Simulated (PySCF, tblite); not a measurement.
**C4H3F3NO radical: geometry, infrared bands and EPR parameters**

What infrared bands and EPR parameters should C4H3F3NO radical (`C=C(C=[N])OC(F)(F)F`) show?

Computed with tblite 0.8.0 and PySCF 2.14.0, with density-fitted response routines of our own, on a single molecule in the gas phase. Atoms count from 0, in the outputs and in this text.

## (1) The starting structure

12 atoms, charge 0, multiplicity 2; geometry from: force field or distance geometry start.

Bonds of the start (Å): C0–C1 1.32, C1–C2 1.45, C2–N3 1.30, C1–O4 1.42, O4–C5 1.42, C5–F6 1.39, C5–F7 1.39, C5–F8 1.38, C0–H9 1.07, C0–H10 1.08, C2–H11 1.10.

## (2) Optimising the geometry with GFN2-xTB

Job settings and geometry (Å):

```
{"job": {"kind": "relax", "xc": "GFN2-xTB", "basis": "xTB"}, "charge": 0, "multiplicity": 2}
C     -0.819800    -0.936500    -0.953300
C     -0.674400    -0.100400     0.061600
C     -1.594300     0.981200     0.357000
N     -2.638200     1.223200    -0.373100
O      0.456700    -0.323500     0.898800
C      1.765300    -0.028800     0.445200
F      2.604500    -0.362100     1.502500
F      1.941700     1.324300     0.201000
F      2.077300    -0.790300    -0.657200
H     -1.632800    -0.888800    -1.644200
H     -0.086400    -1.719300    -1.089100
H     -1.398400     1.620300     1.224700
```

Command:

```bash
$ OMP_NUM_THREADS=1 python probes_run.py task.json out
```

One launch serves the whole session: the jobs run in the order shown.

Standard output:

```text
step      E/eV     max force
  0    -847.30766    4.193
  1    -847.66550    4.448
  2    -847.85165    0.909
  3    -847.88321    0.762
  4    -847.91693    0.416
  5    -847.92846    0.338
  6    -847.94319    0.373
  7    -847.95277    0.368
  8    -847.96280    0.272
  9    -847.96791    0.207
 10    -847.97083    0.165
 11    -847.97337    0.139
 12    -847.97526    0.102
 13    -847.97614    0.069
 14    -847.97665    0.065
 15    -847.97712    0.062
 16    -847.97748    0.053
 17    -847.97772    0.044
 18    -847.97795    0.055
 19    -847.97833    0.079
 20    -847.97895    0.100
 21    -847.97978    0.093
 22    -847.98056    0.081
 23    -847.98122    0.068
 24    -847.98182    0.071
 25    -847.98235    0.076
 26    -847.98275    0.061
 27    -847.98308    0.046
 28    -847.98343    0.051
 29    -847.98385    0.065
 30    -847.98429    0.062
 31    -847.98474    0.057
 32    -847.98526    0.065
 33    -847.98594    0.081
 34    -847.98668    0.080
 35    -847.98729    0.073
 36    -847.98772    0.045
 37    -847.98800    0.044
 38    -847.98818    0.036
 39    -847.98829    0.030
 40    -847.98836    0.024
 41    -847.98840    0.016
 42    -847.98842    0.016
 43    -847.98844    0.015
 44    -847.98847    0.017
 45    -847.98853    0.024
 46    -847.98862    0.034
 47    -847.98875    0.035
 48    -847.98889    0.036
 49    -847.98900    0.029
 50    -847.98909    0.025
 51    -847.98919    0.025
 52    -847.98930    0.028
 53    -847.98943    0.028
 54    -847.98960    0.036
 55    -847.98990    0.057
 56    -847.99041    0.080
 57    -847.99125    0.097
 58    -847.99257    0.112
 59    -847.99440    0.137
 60    -847.99473    0.254
 61    -847.98080    0.821
 62    -847.99711    0.153
 63    -847.99773    0.160
 64    -847.99961    0.089
 65    -848.00124    0.353
 66    -848.00343    0.124
 67    -848.00537    0.128
 68    -848.00547    0.486
 69    -848.01028    0.138
 70    -848.01204    0.110
 71    -848.00152    0.765
 72    -848.01482    0.121
 73    -848.01662    0.115
 74    -848.01273    0.724
 75    -848.02171    0.125
 76    -848.02442    0.151
 77    -848.01980    0.755
 78    -848.03054    0.125
 79    -848.03326    0.133
 80    -848.03120    0.621
 81    -848.03886    0.079
 82    -848.04092    0.114
 83    -848.03836    0.531
 84    -848.04485    0.082
 85    -848.04631    0.083
 86    -848.04784    0.285
 87    -848.04995    0.063
 88    -848.05103    0.064
 89    -848.05294    0.125
 90    -848.05397    0.076
 91    -848.05483    0.102
 92    -848.05627    0.098
 93    -848.05783    0.096
 94    -848.05983    0.117
 95    -848.06212    0.202
 96    -848.06329    0.162
 97    -848.06319    0.101
 98    -848.06451    0.111
 99    -848.06508    0.115
100    -848.06644    0.132
101    -848.07123    0.188
102    -848.07212    0.265
103    -848.07421    0.105
104    -848.07571    0.149
105    -848.07680    0.113
106    -848.07799    0.085
107    -848.07871    0.061
108    -848.07910    0.043
109    -848.07943    0.045
110    -848.07976    0.059
111    -848.08015    0.074
112    -848.08059    0.076
113    -848.08106    0.059
114    -848.08141    0.051
115    -848.08170    0.066
116    -848.08193    0.042
117    -848.08213    0.029
118    -848.08229    0.023
119    -848.08235    0.018
120    -848.08237    0.010
121    -848.08237    0.005
```

The steps of the relaxation: (not every step is listed)

```tsv
step	energy from step 0 (eV)	largest force (eV/Å)
0	0.0000	4.1930
1	-0.3578	4.4484
2	-0.5440	0.9092
3	-0.5755	0.7617
4	-0.6093	0.4163
5	-0.6208	0.3377
6	-0.6355	0.3728
7	-0.6451	0.3675
8	-0.6551	0.2722
18	-0.6703	0.0545
28	-0.6758	0.0514
38	-0.6805	0.0358
48	-0.6812	0.0357
58	-0.6849	0.1122
68	-0.6978	0.4861
78	-0.7229	0.1252
88	-0.7434	0.0643
98	-0.7568	0.1108
108	-0.7714	0.0432
116	-0.7743	0.0425
117	-0.7745	0.0292
118	-0.7746	0.0227
119	-0.7747	0.0175
120	-0.7747	0.0104
121	-0.7747	0.0055
```

Close pairs (by a distance rule), those that changed most:

```tsv
bond	before (Å)	after (Å)	change (Å)
O4–C5	1.416	1.323	-0.093
C2–N3	1.297	1.222	-0.075
C5–F6	1.390	1.326	-0.064
C5–F7	1.386	1.342	-0.045
C5–F8	1.376	1.342	-0.034
C1–C2	1.450	1.479	+0.029
C1–O4	1.425	1.402	-0.023
C0–H9	1.068	1.075	+0.007
```

The final coordinates are the input of the step that follows.

## (3) Infrared spectrum with GFN2-xTB

Job settings and geometry (Å):

```
{"job": {"kind": "ir", "xc": "GFN2-xTB", "basis": "xTB"}, "charge": 0, "multiplicity": 2}
C     -0.597806    -0.571245    -1.159546
C     -0.586912     0.135681    -0.039092
C     -1.781851     0.809442     0.513883
N     -2.917393     0.829824     0.062610
O      0.519257     0.363348     0.791856
C      1.697792    -0.152785     0.482409
F      2.574220     0.201501     1.412210
F      2.182776     0.266717    -0.696086
F      1.705259    -1.493131     0.423852
H     -1.523071    -0.663160    -1.699020
H      0.266538    -1.064119    -1.568312
H     -1.537611     1.337241     1.449207
```

Standard output:

```text
mode    cm-1     km/mol
  1      42.2      3.89
  2      94.9      1.35
  3     127.0     25.23
  4     141.7      5.29
  5     250.2     12.46
  6     348.0      1.48
  7     352.7      6.54
  8     379.2      0.19
  9     448.9      1.00
 10     480.5      1.20
 11     553.7     20.87
 12     577.8     40.26
 13     633.2      7.80
 14     687.4     10.85
 15     819.5     12.19
 16     846.4     33.10
 17     891.3     15.82
 18     892.3      0.64
 19     966.1     36.44
 20    1034.3    473.99
 21    1096.4    104.61
 22    1118.3    291.84
 23    1175.2     43.56
 24    1202.3    711.41
 25    1374.3      1.32
 26    1667.9     88.60
 27    1800.3      9.56
 28    2780.6      0.82
 29    3123.4      3.29
 30    3161.2      0.60
```

The strongest bands and the atoms that carry them (share of the mass-weighted mode):

```tsv
cm⁻¹	km/mol	atoms
578	40.3	C2 15 %, O4 15 %, F7 13 %, F8 13 %
966	36.4	O4 33 %, H9 25 %, C0 16 %, H10 10 %
1034	474.0	C5 76 %, F8 12 %, F7 12 %
1096	104.6	H11 68 %, C5 14 %
1118	291.8	C5 61 %, H11 15 %, F6 14 %
1175	43.6	C1 53 %
1202	711.4	C5 63 %, O4 33 %
1668	88.6	C1 53 %, C0 38 %
```

## (4) EPR parameters: B3LYP/pcH-1

Same as in step 3 but for these lines:

```diff
@@ -1,2 +1,2 @@
-{"job": {"kind": "ir", "xc": "GFN2-xTB", "basis": "xTB"}, "charge": 0, "multiplicity": 2}
+{"job": {"kind": "epr", "basis": "pcH-1"}, "charge": 0, "multiplicity": 2}
 C     -0.597806    -0.571245    -1.159546
```

With the program's defaults for keys left out, this is: UKS B3LYP, pcH-1 on C F H N O, non-relativistic, mean-field spin-orbit, GIAO.

Standard output:

```text
UKS, coarse grid
  cycle   1  E = -583.45870294  |g| = 7.94e-01
  cycle   2  E = -583.18167649  |g| = 1.25e+00
  cycle   3  E = -583.66613524  |g| = 1.24e-01
  cycle   4  E = -583.66916745  |g| = 9.01e-02
  cycle   5  E = -583.67267663  |g| = 1.55e-02
  cycle   6  E = -583.67279631  |g| = 6.43e-03
  cycle   7  E = -583.67282745  |g| = 3.12e-03
  cycle   8  E = -583.67284112  |g| = 1.90e-03
  cycle   9  E = -583.67284934  |g| = 1.06e-03
  cycle  10  E = -583.67285107  |g| = 7.23e-04
UKS, final grid
  cycle   1  E = -583.67281189  |g| = 1.11e-03
  cycle   2  E = -583.67281065  |g| = 2.04e-03
  cycle   3  E = -583.67281275  |g| = 2.12e-04
  cycle   4  E = -583.67281282  |g| = 1.56e-04
  cycle   5  E = -583.67281293  |g| = 9.07e-05
  cycle   6  E = -583.67281294  |g| = 3.06e-05
  cycle   7  E = -583.67281294  |g| = 8.00e-06
E = -583.67281294 Eh   <S^2> = 0.7620 (exact 0.7500)
g shifts (ppm)      1          2          3
  rmc          -215       -215       -215
  gc             53          0         -4
  oz_so        -471        157       3067
  total        -633        -58       2848
hyperfine (MHz)  atom isotope    a_iso     a_fc   dipolar eigenvalues
    0   13C      -7.24      -7.24     -9.85      4.26      5.59
    1   13C     133.94     133.94    -11.05     -3.12     14.17
    2   13C     -67.39     -67.39    -18.33     -0.41     18.74
    3   14N      22.75      22.75    -47.36    -35.16     82.52
    4   17O      -2.32      -2.32     -0.58     -0.55      1.13
    5   13C       2.20       2.20     -0.39     -0.38      0.77
    6   19F       1.20       1.20     -1.64     -1.31      2.95
    7   19F      -0.30      -0.30     -0.74     -0.34      1.08
    8   19F      -0.30      -0.30     -0.74     -0.34      1.08
    9    1H       2.05       2.05     -5.18     -5.15     10.33
   10    1H       3.39       3.39     -1.93      0.34      1.59
   11    1H     268.43     268.43     -6.48     -2.48      8.96
```

Wall time 78 s (1 thread of Arm Neoverse V2, shared host); peak memory 1 GiB.

Principal g values 2.00169, 2.00226, 2.00517; g(iso) = 2.00304, against 2.00232 for a free electron.

Hyperfine couplings; where a row names several nuclei, a(iso) is their mean (it holds for fast rotation or exchange) and the dipolar term the largest among them:

```tsv
nuclei	isotope	a(iso) (MHz)	a(iso) (G, at g = 2.0023)	largest dipolar term (MHz)
H11	1H	268.4	95.8	9.0
C1	13C	133.9	47.8	14.2
C2	13C	-67.4	-24.0	18.7
N3	14N	22.7	8.1	82.5
C0	13C	-7.2	-2.6	-9.8
H10	1H	3.4	1.2	-1.9
O4	17O	-2.3	-0.8	1.1
C5	13C	2.2	0.8	0.8
H9	1H	2.0	0.7	10.3
F6, F7, F8	19F	0.2	0.1	2.9
```

Mulliken spin populations:

```tsv
atom	value (e)
C0	-0.05
C1	0.11
C2	-0.17
N3	0.97
O4	0.00
C5	0.00
F6	0.00
F7	0.00
F8	0.00
H9	0.01
H10	0.00
H11	0.13
```

In first order the couplings over 0.8 MHz of 1H, 14N give 24 distinct lines over 114.0 G, if the averaged nuclei exchange fast; the same motion can average rows kept apart here too.

Orbitals, density, ELF and potential are computed afterwards from the orbital file.

ELF in a plane through or near 10 of the atoms.

Values, 10 rows by 14 columns:
```
0.00 0.00 0.00 0.00 0.00 0.00 0.00 0.00 0.00 0.00 0.00 0.00 0.00 0.00
0.00 0.00 0.00 0.00 0.00 0.00 0.00 0.00 0.03 0.06 0.00 0.00 0.00 0.00
0.00 0.00 0.00 0.11 0.30 0.00 0.10 0.01 0.96 0.99 0.11 0.00 0.00 0.00
0.00 0.00 0.14 0.83 0.83 0.07 0.88 0.40 0.80 0.98 0.20 0.55 0.31 0.00
0.00 0.00 0.17 0.72 0.75 0.59 0.30 0.66 0.87 0.66 0.62 0.93 0.77 0.02
0.00 0.00 0.00 0.01 0.26 0.30 0.08 0.50 0.44 0.13 0.72 0.93 0.66 0.01
0.00 0.00 0.00 0.01 0.03 0.02 0.50 0.30 0.56 0.70 0.03 0.33 0.07 0.00
0.00 0.00 0.00 0.00 0.00 0.27 1.00 0.88 0.93 1.00 0.38 0.00 0.00 0.00
0.00 0.00 0.00 0.00 0.00 0.03 0.58 0.16 0.12 0.44 0.01 0.00 0.00 0.00
0.00 0.00 0.00 0.00 0.00 0.00 0.00 0.00 0.00 0.00 0.00 0.00 0.00 0.00
```
The map spans 11.2 Å across and 9.0 Å up, centred on the molecule. Atoms in the plane (x, y in Å): C0 (0.6, -1.3), C1 (0.6, 0.0), C2 (1.8, 0.8), N3 (3.0, 0.4), O4 (-0.5, 0.9), C5 (-1.7, 0.4), F6 (-2.6, 1.4), H9 (1.5, -1.8), H10 (-0.3, -1.9), H11 (1.6, 1.9).

log10 of the density (e/Å³) in the same plane.

Ten even steps from ' ' (-4.0) to '@' (1.6):
```
                                                        
                                                        
                              ..::::::::..              
          ..::::::::........::::--------::..            
        ..--========------------==++++==--::::..        
      ..--==++****++====++======++****++==----::::      
      --==++##@@%%**++**##**++++**####**++++++==--::    
      --==**##@@%%##**##%%%%******##%%####****++==--..  
      ::--++**##########@@%%##**####@@##%%%%##**++--::  
      ..--==++**##@@##########%%########%%%%##**++--::  
        ..--==++**##****++**######**++********++==--..  
          ::==++++**++++++**######**++==++++++==--::    
          ::--==++++====++**##@@##****======----::..    
            ::--======++**####%%####**++==--::....      
              ..::::====**##**********++--::..          
                  ..--==++++++++++++====::..            
                  ..::::--==----------::..              
                    ....::::::::::::::..                
                                                        
                                                        
```
The map spans 11.2 Å across and 9.0 Å up, centred on the molecule. Atoms in the plane (x, y in Å): C0 (0.6, -1.3), C1 (0.6, 0.0), C2 (1.8, 0.8), N3 (3.0, 0.4), O4 (-0.5, 0.9), C5 (-1.7, 0.4), F6 (-2.6, 1.4), H9 (1.5, -1.8), H10 (-0.3, -1.9), H11 (1.6, 1.9).

On the surface of density 0.002 e/bohr³ the electrostatic potential runs from -1.28 V near N3 to 1.39 V near H11.

The spin density lies nearest to N3 71 %; H11 9 %; C2 8 % (beta excess); C1 7 %.

## (5) What came out

| quantity | value |
| --- | --- |
| strongest single infrared mode (GFN2-xTB) | 1202 cm⁻¹, 711 km/mol |
| zero-point energy (GFN2-xTB) | 41.6 kcal/mol |
| g(iso) (B3LYP) | 2.00304 |
| ⟨S²⟩ | 0.762 (exact 0.75) |
| largest a(iso) (averaged by class) | 1H on H11, 268.4 MHz |
| potential on the surface of density 0.002 e/bohr³, 1st and 99th percentile | -1.28 V and 1.39 V |

In words: Relaxing lowered the energy by 0.775 eV in 121 steps; the close pair that moved most is O4–C5, from 1.416 to 1.323 Å. All 30 modes are real, so the xTB geometry is a minimum. The strongest single mode, at 1202 cm⁻¹, moves mainly C5 and O4. GFN2-xTB is a fitted tight-binding method: band positions and strengths are rough. Its intensities can rank the bands wrongly. Most of the unpaired spin sits on N3 (0.97 e). The isotropic g lies 0.7 ppt above the free-electron value. These values are for one conformer; the search (at its own cheap level) found 2 more, at 0.00, 2.45 kcal/mol (those within 0.05 may be mirror or relabelled copies), and measured spectra average over such forms.
